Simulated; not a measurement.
# C2H7BFN: the cost of one run

Computed with an electronic-structure code, Gaussian basis. Level: PBE0-D4, def2-SVP first, then def2-TZVP.

114 further runs of the same task are left out: 114 set aside as unsound or not needed.

## 1. Where the work starts

The guess: 12 atoms, charge 0, spin multiplicity 1.

Atoms are counted from 1 here; the program's logs count them from 0.

Bond lengths: B1–N4 1.331 Å, B1–F6 1.339 Å, C2–C3 1.529 Å, C2–H5 1.354 Å, C2–H7 1.099 Å, C2–H8 1.092 Å, C3–H9 1.088 Å, C3–H10 1.091 Å, C3–H11 1.088 Å, N4–H12 1.006 Å. Angles: N4–B1–F6 140.5°, C3–C2–H5 113.8°, C3–C2–H7 109.1°, C3–C2–H8 110.5°, H5–C2–H7 82.7°, H5–C2–H8 130.1°, H7–C2–H8 103.7°, C2–C3–H9 110.8°, C2–C3–H10 111.3°, C2–C3–H11 110.8°, H9–C3–H10 108.0°, H9–C3–H11 108.0°, H10–C3–H11 107.9°, B1–N4–H12 132.2°.

Geometry (Å):

```
B    -0.46530    1.21660    0.08830
C     0.44790   -0.30120    0.54120
C    -0.19970   -1.48740   -0.17490
N     0.31790    1.91550   -0.72980
H     0.83340    0.69490   -0.29140
F    -1.68170    1.26520    0.64660
H     1.53150   -0.47230    0.61210
H     0.12440   -0.26040    1.58310
H     0.12880   -1.53980   -1.21100
H     0.05780   -2.43030    0.30920
H    -1.28340   -1.39530   -0.17070
H     0.18840    2.79440   -1.20280
```

Distances that are to change: C2–H5 1.35 Å, B1–C2 1.83 Å, N4–H5 1.40 Å.

## 2. Relaxing the guess with the reacting distances held

File hold/in.yaml:

```yaml
crystal:
  periodic: [false, false, false]
  atoms:
    - {symbol: B, position_ang: [-0.465300, 1.216600, 0.088300]}
    - {symbol: C, position_ang: [0.447900, -0.301200, 0.541200]}
    - {symbol: C, position_ang: [-0.199700, -1.487400, -0.174900]}
    - {symbol: N, position_ang: [0.317900, 1.915500, -0.729800]}
    - {symbol: H, position_ang: [0.833400, 0.694900, -0.291400]}
    - {symbol: F, position_ang: [-1.681700, 1.265200, 0.646600]}
    - {symbol: H, position_ang: [1.531500, -0.472300, 0.612100]}
    - {symbol: H, position_ang: [0.124400, -0.260400, 1.583100]}
    - {symbol: H, position_ang: [0.128800, -1.539800, -1.211000]}
    - {symbol: H, position_ang: [0.057800, -2.430300, 0.309200]}
    - {symbol: H, position_ang: [-1.283400, -1.395300, -0.170700]}
    - {symbol: H, position_ang: [0.188400, 2.794400, -1.202800]}
basis:
  gaussian: {orbitals: def2-SVP}
hamiltonian: {xc: pbe0, dispersion: d4}
relax: {f_tol: 0.04, max_steps: 150, escape_saddle: false, constraints: [{distance: [1, 4]}, {distance: [0, 1]}, {distance: [3, 4]}]}
```

Started as:

```console
$ dft run in.yaml --threads 4 --pin off --events-out ev --progress --plain --max-ram 9574MiB
```

**Question.** How long does this run take on 4 threads of Arm Neoverse V2, shared host?

About 12 s.
